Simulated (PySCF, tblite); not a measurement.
# C5H10GeN2O: geometry, infrared bands and NMR shifts

Wanted: the infrared bands and NMR shifts of C5H10GeN2O (`C[CH2][Ge@@H]([C]#N)[N](C)C=O`), by calculation.

Programs: tblite 0.8.0 and PySCF 2.14.0, with density-fitted response routines of our own. Each step states its level of theory. These are calculated values for one molecule in the gas phase, unless marked as measured. Atoms are numbered from 0 throughout.

## 1. Starting geometry

19 atoms, charge 0, multiplicity 1; geometry from: force field or distance geometry start.

Bonds of the start (Å): C0–C1 1.53, C1–Ge2 1.93, Ge2–C3 1.90, C3–N4 1.16, Ge2–N5 1.88, N5–C6 1.47, N5–C7 1.44, C7–O8 1.26, C0–H9 1.13, C0–H10 1.09, C0–H11 1.11, C1–H12 1.11, C1–H13 1.12, Ge2–H14 1.56, C6–H15 1.13, C6–H16 1.10, C6–H17 1.10, C7–H18 1.09.

## 2. Optimising the geometry with GFN2-xTB

The job: settings as JSON, then the geometry in Å.

```
{"job": {"kind": "relax", "xc": "GFN2-xTB", "basis": "xTB"}, "charge": 0, "multiplicity": 1}
C      2.854900    -0.125500    -0.185200
C      1.433600    -0.345100    -0.704200
Ge     0.247800     0.118600     0.744000
C      0.463200     1.944300     1.220800
N      0.589400     3.055500     1.531400
N     -1.549400    -0.299300     0.362700
C     -2.387600     0.707400    -0.301800
C     -2.076700    -1.584300     0.726200
O     -1.379700    -2.469900     1.291300
H      2.850700    -0.058800     0.938900
H      3.427700    -1.022600    -0.438800
H      3.271800     0.818500    -0.607400
H      1.314800    -1.398500    -1.035400
H      1.284900     0.286000    -1.612000
H      0.670800    -0.733000     1.977800
H     -3.439900     0.317100    -0.414800
H     -1.987900     0.996800    -1.285500
H     -2.481400     1.618600     0.310000
H     -3.116800    -1.816500     0.504900
```

Command:

```bash
$ OMP_NUM_THREADS=1 python probes_run.py task.json out
```

The driver reads the jobs from task.json and runs them one after another.

The program printed:

```text
step      E/eV     max force
  0    -750.17912    3.828
  1    -750.33863    7.052
  2    -750.48627    3.909
  3    -750.60329    2.896
  4    -750.69142    0.994
  5    -750.73324    0.820
  6    -750.77246    0.852
  7    -750.80458    0.317
  8    -750.81662    0.285
  9    -750.83023    0.294
 10    -750.83859    0.290
 11    -750.84882    0.292
 12    -750.85809    0.238
 13    -750.86736    0.258
 14    -750.87638    0.275
 15    -750.88545    0.265
 16    -750.89398    0.282
 17    -750.90220    0.243
 18    -750.90959    0.250
 19    -750.91617    0.198
 20    -750.92204    0.193
 21    -750.92690    0.171
 22    -750.93058    0.157
 23    -750.93351    0.146
 24    -750.93647    0.196
 25    -750.94022    0.203
 26    -750.94494    0.195
 27    -750.95044    0.195
 28    -750.95706    0.226
 29    -750.96590    0.298
 30    -750.97728    0.382
 31    -750.99068    0.416
 32    -751.00501    0.313
 33    -751.01725    0.265
 34    -751.02652    0.350
 35    -751.03303    0.293
 36    -751.04178    0.239
 37    -751.05026    0.292
 38    -751.05589    0.223
 39    -751.06254    0.217
 40    -751.07024    0.213
 41    -751.07867    0.198
 42    -751.08483    0.249
 43    -751.08993    0.240
 44    -751.09363    0.172
 45    -751.09688    0.143
 46    -751.09910    0.144
 47    -751.10137    0.142
 48    -751.10407    0.146
 49    -751.10712    0.155
 50    -751.10969    0.111
 51    -751.11138    0.103
 52    -751.11245    0.076
 53    -751.11333    0.083
 54    -751.11419    0.077
 55    -751.11494    0.062
 56    -751.11566    0.064
 57    -751.11653    0.087
 58    -751.11750    0.095
 59    -751.11835    0.063
 60    -751.11900    0.063
 61    -751.11961    0.070
 62    -751.12043    0.096
 63    -751.12160    0.108
 64    -751.12297    0.099
 65    -751.12429    0.111
 66    -751.12555    0.102
 67    -751.12677    0.129
 68    -751.12779    0.097
 69    -751.12853    0.063
 70    -751.12910    0.054
 71    -751.12967    0.095
 72    -751.13038    0.104
 73    -751.13108    0.066
 74    -751.13151    0.046
 75    -751.13175    0.038
 76    -751.13193    0.068
 77    -751.13211    0.082
 78    -751.13229    0.045
 79    -751.13251    0.028
 80    -751.13263    0.031
 81    -751.13290    0.043
 82    -751.13313    0.058
 83    -751.13336    0.062
 84    -751.13355    0.051
 85    -751.13373    0.028
 86    -751.13388    0.028
 87    -751.13403    0.029
 88    -751.13415    0.033
 89    -751.13427    0.027
 90    -751.13438    0.025
 91    -751.13449    0.025
 92    -751.13461    0.027
 93    -751.13472    0.024
 94    -751.13484    0.028
 95    -751.13496    0.033
 96    -751.13511    0.033
 97    -751.13526    0.032
 98    -751.13542    0.034
 99    -751.13559    0.032
100    -751.13578    0.034
101    -751.13599    0.038
102    -751.13619    0.035
103    -751.13635    0.029
104    -751.13648    0.032
105    -751.13660    0.029
106    -751.13673    0.031
107    -751.13685    0.018
108    -751.13692    0.017
109    -751.13696    0.016
110    -751.13702    0.018
111    -751.13710    0.020
112    -751.13720    0.022
113    -751.13727    0.026
114    -751.13733    0.026
115    -751.13740    0.022
116    -751.13752    0.023
117    -751.13762    0.021
118    -751.13768    0.019
119    -751.13773    0.019
120    -751.13781    0.019
121    -751.13792    0.028
122    -751.13806    0.031
123    -751.13817    0.024
124    -751.13828    0.030
125    -751.13842    0.036
126    -751.13868    0.045
127    -751.13900    0.050
128    -751.13932    0.035
129    -751.13952    0.034
130    -751.13970    0.029
131    -751.13985    0.030
132    -751.14014    0.036
133    -751.14036    0.042
134    -751.14059    0.033
135    -751.14077    0.028
136    -751.14089    0.028
137    -751.14095    0.048
138    -751.14110    0.024
139    -751.14125    0.018
140    -751.14144    0.032
141    -751.14161    0.036
142    -751.14176    0.041
143    -751.14192    0.032
144    -751.14209    0.031
145    -751.14217    0.029
146    -751.14223    0.026
147    -751.14227    0.017
148    -751.14230    0.021
149    -751.14234    0.031
150    -751.14240    0.036
151    -751.14248    0.031
152    -751.14262    0.039
153    -751.14277    0.040
154    -751.14306    0.063
155    -751.14348    0.075
156    -751.14380    0.108
157    -751.14408    0.094
158    -751.14480    0.051
159    -751.14517    0.045
160    -751.14551    0.044
161    -751.14580    0.034
162    -751.14595    0.104
163    -751.14629    0.037
164    -751.14644    0.033
165    -751.14661    0.019
166    -751.14665    0.015
167    -751.14670    0.014
168    -751.14674    0.016
169    -751.14676    0.014
170    -751.14679    0.013
171    -751.14682    0.015
172    -751.14685    0.017
173    -751.14689    0.016
174    -751.14693    0.014
175    -751.14696    0.014
176    -751.14698    0.008
```

Relaxation path: (not every step is listed)

```tsv
step	energy from step 0 (eV)	largest force (eV/Å)
0	0.0000	3.8280
1	-0.1595	7.0521
2	-0.3071	3.9087
3	-0.4242	2.8959
4	-0.5123	0.9940
5	-0.5541	0.8204
6	-0.5933	0.8522
7	-0.6255	0.3172
8	-0.6375	0.2852
24	-0.7573	0.1955
40	-0.8911	0.2132
56	-0.9365	0.0642
72	-0.9513	0.1043
88	-0.9550	0.0334
104	-0.9574	0.0316
120	-0.9587	0.0188
136	-0.9618	0.0275
152	-0.9635	0.0388
168	-0.9676	0.0163
171	-0.9677	0.0153
172	-0.9677	0.0166
173	-0.9678	0.0162
174	-0.9678	0.0143
175	-0.9678	0.0142
176	-0.9679	0.0081
```

Close pairs (by a distance rule), those that changed most:

```tsv
bond	before (Å)	after (Å)	change (Å)
N5–C7	1.436	1.322	-0.113
C1–Ge2	1.928	1.993	+0.065
Ge2–H14	1.558	1.509	-0.048
Ge2–C3	1.899	1.946	+0.047
C0–H9	1.126	1.088	-0.038
C7–O8	1.261	1.224	-0.037
C6–H15	1.128	1.092	-0.036
Ge2–N5	1.884	1.914	+0.030
```

The end geometry stands in the next job.

## 3. Harmonic vibrations with GFN2-xTB

The job: settings as JSON, then the geometry in Å.

```
{"job": {"kind": "ir", "xc": "GFN2-xTB", "basis": "xTB"}, "charge": 0, "multiplicity": 1}
C      2.899975    -0.057519    -0.210433
C      1.552143    -0.750055    -0.365638
Ge     0.192707    -0.101022     0.939817
C      0.361705     1.833527     1.068670
N      0.476443     2.971790     1.123568
N     -1.601501    -0.161304     0.276635
C     -2.528941     0.885882    -0.077557
C     -1.882048    -1.450524     0.188041
O     -1.028320    -2.265500     0.511613
H      3.321851    -0.245487     0.774936
H      3.599387    -0.428025    -0.957637
H      2.800369     1.019584    -0.335840
H      1.655478    -1.826333    -0.238033
H      1.154882    -0.576414    -1.368366
H      0.180208    -0.588168     2.368476
H     -3.421514     0.843576     0.550846
H     -2.828732     0.804360    -1.124958
H     -2.038294     1.845782     0.075284
H     -2.875600    -1.744899    -0.176559
```

The program printed:

```text
mode    cm-1     km/mol
  1      29.4      0.04
  2      55.7      5.69
  3      73.6      1.70
  4      85.4      4.93
  5      95.9      4.63
  6     102.8      4.75
  7     167.4     30.96
  8     212.7      0.39
  9     231.7      0.35
 10     238.0      2.99
 11     261.9     20.14
 12     304.1     12.49
 13     325.3     25.36
 14     340.4     14.31
 15     423.4     16.88
 16     462.9     21.69
 17     543.7     20.68
 18     591.9    164.95
 19     657.1     71.95
 20     669.4     18.16
 21     728.6     59.67
 22     934.0      3.45
 23     970.5      7.95
 24    1005.0      9.22
 25    1040.0     76.49
 26    1066.0      5.86
 27    1101.9      0.57
 28    1175.9     44.49
 29    1217.4      2.83
 30    1240.5      6.51
 31    1288.5      8.73
 32    1395.5     31.60
 33    1412.6      2.74
 34    1431.6     39.54
 35    1441.1      0.62
 36    1470.6      7.13
 37    1478.7     11.94
 38    1495.6      3.61
 39    1497.5      5.16
 40    1663.2    529.09
 41    1922.6    315.10
 42    2334.5     33.11
 43    2854.9    148.74
 44    2948.4     22.99
 45    2961.0     30.46
 46    2973.2     39.72
 47    2995.0      7.14
 48    3018.3     31.26
 49    3021.5      3.96
 50    3021.8     35.43
 51    3028.2     19.70
```

The strongest bands and the atoms that carry them (share of the mass-weighted mode):

```tsv
cm⁻¹	km/mol	atoms
592	164.9	H14 81 %
657	72.0	H14 46 %, O8 16 %, C6 15 %
729	59.7	H12 26 %, H13 25 %, C1 16 %, H14 14 %
1040	76.5	H17 35 %, C6 20 %, C7 18 %, N5 11 %
1176	44.5	N5 39 %, C6 23 %
1663	529.1	C7 63 %, O8 30 %
1923	315.1	H14 98 %
2855	148.7	H18 93 %
```

## 4. NMR shieldings: PBE0/pcSseg-1

Settings changed since step 3:

```diff
@@ -1,2 +1,2 @@
-{"job": {"kind": "ir", "xc": "GFN2-xTB", "basis": "xTB"}, "charge": 0, "multiplicity": 1}
+{"job": {"kind": "nmr", "xc": "PBE0", "basis": "pcSseg-1"}, "charge": 0, "multiplicity": 1}
 C      2.899975    -0.057519    -0.210433
```

With the program's defaults for keys left out, this is: GIAO PBE0/pcSseg-1 NMR shielding, non-relativistic, gas phase.

The program printed:

```text
coarse grid: 73456 points
cycle   1  E = -2457.1180029983  dE =  4.587e-01  |g| = 1.241e+00  |ddm| = 4.010e+00
cycle   2  E = -2456.4437691925  dE =  6.742e-01  |g| = 2.176e+00  |ddm| = 2.266e+00
cycle   3  E = -2457.2761982453  dE = -8.324e-01  |g| = 5.279e-01  |ddm| = 1.846e+00
cycle   4  E = -2457.3268432404  dE = -5.064e-02  |g| = 1.189e-01  |ddm| = 3.854e-01
cycle   5  E = -2457.3287487122  dE = -1.905e-03  |g| = 5.227e-02  |ddm| = 9.403e-02
cycle   6  E = -2457.3292376371  dE = -4.889e-04  |g| = 1.444e-02  |ddm| = 3.663e-02
cycle   7  E = -2457.3292671138  dE = -2.948e-05  |g| = 8.030e-03  |ddm| = 1.252e-02
cycle   8  E = -2457.3292803558  dE = -1.324e-05  |g| = 1.190e-03  |ddm| = 5.027e-03
cycle   9  E = -2457.3292806601  dE = -3.043e-07  |g| = 3.643e-04  |ddm| = 1.344e-03
final grid: 155992 points
cycle  10  E = -2457.3292347149  dE = -3.491e-08  |g| = 6.357e-04  |ddm| = 2.181e-03
cycle  11  E = -2457.3292344554  dE =  2.595e-07  |g| = 1.293e-03  |ddm| = 1.411e-03
cycle  12  E = -2457.3292348032  dE = -3.478e-07  |g| = 1.514e-04  |ddm| = 9.182e-04
cycle  13  E = -2457.3292348081  dE = -4.909e-09  |g| = 2.195e-05  |ddm| = 1.207e-04
cycle  14  E = -2457.3292348082  dE = -7.094e-11  |g| = 1.327e-05  |ddm| = 1.951e-05
converged SCF energy = -2457.3292348082

GIAO shielding tensors (ppm)
atom      isotropic    diamagn.    paramagn.     s11        s22        s33       span
  0 C      176.246     246.034     -69.788    168.510    172.649    187.578     19.068
  1 C      167.450     252.028     -84.577    150.707    169.298    182.346     31.639
  2 Ge    1437.868    2756.794   -1318.925   1285.378   1441.094   1587.134    301.756
  3 C       61.810     265.550    -203.740    -52.736    -52.439    290.606    343.342
  4 N      -95.454     339.434    -434.888   -300.268   -284.660    298.565    598.833
  5 N      127.043     339.255    -212.212     17.944    136.738    226.448    208.504
  6 C      157.542     243.585     -86.043    137.103    146.380    189.145     52.042
  7 C       12.759     248.488    -235.728    -60.487      9.297     89.467    149.954
  8 O      -83.652     405.954    -489.606   -305.553   -185.024    239.621    545.174
  9 H       30.650      28.497       2.152     25.992     28.740     37.217     11.225
 10 H       30.250      27.195       3.054     25.001     27.235     38.513     13.512
 11 H       30.187      30.115       0.071     24.780     30.084     35.697     10.917
 12 H       29.683      31.699      -2.016     23.513     29.447     36.088     12.575
 13 H       30.396      33.825      -3.429     25.006     30.129     36.052     11.046
 14 H       26.177      29.097      -2.920     19.889     20.908     37.734     17.845
 15 H       28.546      27.831       0.715     23.725     26.088     35.826     12.100
 16 H       28.544      29.807      -1.263     23.843     26.330     35.458     11.615
 17 H       28.173      30.782      -2.609     22.484     29.671     32.365      9.881
 18 H       23.409      28.350      -4.941     20.105     23.056     27.066      6.961
```

Wall time 1.9 min (1 thread of Arm Neoverse V1, shared host); peak memory 0.99 GiB.

The references, computed at this level on geometries of the same kind, shield at (ppm): 1H TMS 31.72, 13C TMS 186.9, 15N NH3 267.7, 17O H2O 336.1, 73Ge GeMe4 1331. Their shielding less the atom's gives the shift. The references are single molecules in the gas phase, so shifts against H2O, NH3, PH3, H3PO4 or CFCl3 are not on the usual liquid scales and can be off by tens of ppm. Atoms listed in one row are averaged.

```tsv
atoms	environment	σ (ppm)	δ (ppm)
C7	amide carbonyl carbon	12.8	174.2
C3	nitrile carbon	61.8	125.1
C6	methyl carbon bonded to N	157.5	29.4
C1	sp3 CH2 bonded to Ge	167.5	19.5
C0	methyl carbon	176.2	10.7
H18	hydrogen on an amide carbonyl carbon	23.41	8.31
H14	hydrogen on a germanium bonded to 2 C, N	26.18	5.54
H15, H16, H17	hydrogen on a methyl carbon bonded to N	28.42	3.30
H12	hydrogen on an sp3 CH2 bonded to Ge	29.68	2.03
H9, H10, H11	hydrogen on a methyl carbon	30.36	1.35
H13	hydrogen on an sp3 CH2 bonded to Ge	30.40	1.32
Ge2	germanium bonded to 2 C, N, H	1438	-107
N4	nitrile nitrogen	-95.5	363.2
N5	amide-type nitrogen	127.0	140.7
O8	amide-type carbonyl oxygen	-83.7	419.7
```

Charges from the same density, by scheme (e):

```tsv
atoms	Mulliken	IAO	Hirshfeld	ESP fit
C0	-0.28	-0.42	-0.12	-0.36
C1	-0.51	-0.48	-0.13	0.07
Ge2	0.91	0.87	0.46	0.41
C3	-0.21	-0.15	-0.04	0.13
N4	-0.24	-0.21	-0.21	-0.40
N5	-0.85	-0.39	-0.13	-0.12
C6	-0.06	-0.31	-0.06	-0.49
C7	0.48	0.30	0.13	0.33
O8	-0.48	-0.50	-0.26	-0.52
```

Mayer bond orders: C0–C1 1.03, C1–Ge2 0.99, Ge2–C3 0.73, C3–N4 2.94, Ge2–N5 0.63, N5–C6 0.92, N5–C7 1.23, C7–O8 1.71.

The fields below are evaluated on a grid from the run's orbitals.

Frontier orbitals at PBE0/pcSseg-1, with the share of their density that lies nearest to each atom:

```tsv
orbital	energy (eV)	lies on
HOMO	-7.69	N5 45 %; O8 29 %
LUMO	-0.34	C3 19 %; N4 18 %; Ge2 12 %
```

ELF in a plane through or near 6 of the atoms.

Values, 10 rows by 14 columns:
```
0.00 0.00 0.00 0.00 0.00 0.00 0.00 0.00 0.00 0.00 0.00 0.00 0.00 0.00
0.00 0.00 0.00 0.00 0.00 0.03 0.46 0.41 0.01 0.00 0.00 0.00 0.00 0.00
0.00 0.00 0.00 0.00 0.00 0.31 0.78 0.74 0.19 0.00 0.00 0.00 0.00 0.00
0.00 0.00 0.00 0.40 0.57 0.08 0.63 0.63 0.04 0.99 0.44 0.03 0.00 0.00
0.00 0.00 0.04 0.64 0.98 0.04 0.19 0.17 0.07 0.70 0.78 0.96 0.22 0.00
0.00 0.01 0.58 0.81 0.69 0.21 0.77 0.32 0.83 0.65 0.20 0.20 0.01 0.00
0.00 0.00 0.06 0.05 0.41 0.97 0.24 0.07 0.50 0.58 0.98 0.21 0.00 0.00
0.00 0.00 0.00 0.00 0.36 0.91 0.01 0.46 0.44 0.19 0.99 0.28 0.00 0.00
0.00 0.00 0.00 0.00 0.00 0.00 0.00 0.00 0.02 0.00 0.00 0.00 0.00 0.00
0.00 0.00 0.00 0.00 0.00 0.00 0.00 0.00 0.00 0.00 0.00 0.00 0.00 0.00
```
The map spans 12.5 Å across and 11.4 Å up, centred on the molecule. Atoms in the plane (x, y in Å): C0 (-2.9, 0.1), C1 (-1.6, -0.7), C6 (2.6, 0.7), H12 (-1.8, -1.8), H17 (2.1, 1.7), H18 (2.8, -2.0).

On the surface of density 0.002 e/bohr³ the electrostatic potential runs from -1.68 V near N4 to 1.36 V near H18.

## 5. What came out

| quantity | value |
| --- | --- |
| strongest single infrared mode (GFN2-xTB) | 1663 cm⁻¹, 529 km/mol |
| zero-point energy (GFN2-xTB) | 88.6 kcal/mol |
| 13C shifts against TMS (PBE0/pcSseg-1) | 174.2, 125.1, 29.4, 19.5, 10.7 ppm |
| 1H shifts against TMS (PBE0/pcSseg-1, means over atoms taken as alike) | 8.31, 5.54, 3.30, 2.03, 1.35, 1.32 ppm |
| 73Ge shifts against GeMe4 (PBE0/pcSseg-1) | -107 ppm |
| 15N shifts against NH3 (PBE0/pcSseg-1) | 363.2, 140.7 ppm |
| 17O shifts against H2O (PBE0/pcSseg-1) | 419.7 ppm |
| surface potential, least and greatest | -1.68 V and 1.36 V |

What this shows: The optimisation took 176 steps and gained 0.968 eV; among the close pairs (by a distance rule), N5–C7 changed most, from 1.436 to 1.322 Å. No mode is imaginary among the 51: a minimum at this level. The strongest single mode, at 1663 cm⁻¹, moves mainly C7. GFN2-xTB is a fitted tight-binding method: band positions and strengths are rough. Its intensities can rank the bands wrongly. At PBE0/pcSseg-1: The largest span, 599 ppm, is at N4, where the paramagnetic term is -435 ppm. At PBE0/pcSseg-1, counted by nearest atom on the grid, the HOMO lies on N5 45 %; O8 29 %, the LUMO on C3 19 %; N4 18 %. Spin-orbit coupling is left out, which matters for shieldings and couplings at and beside the heavy atoms.
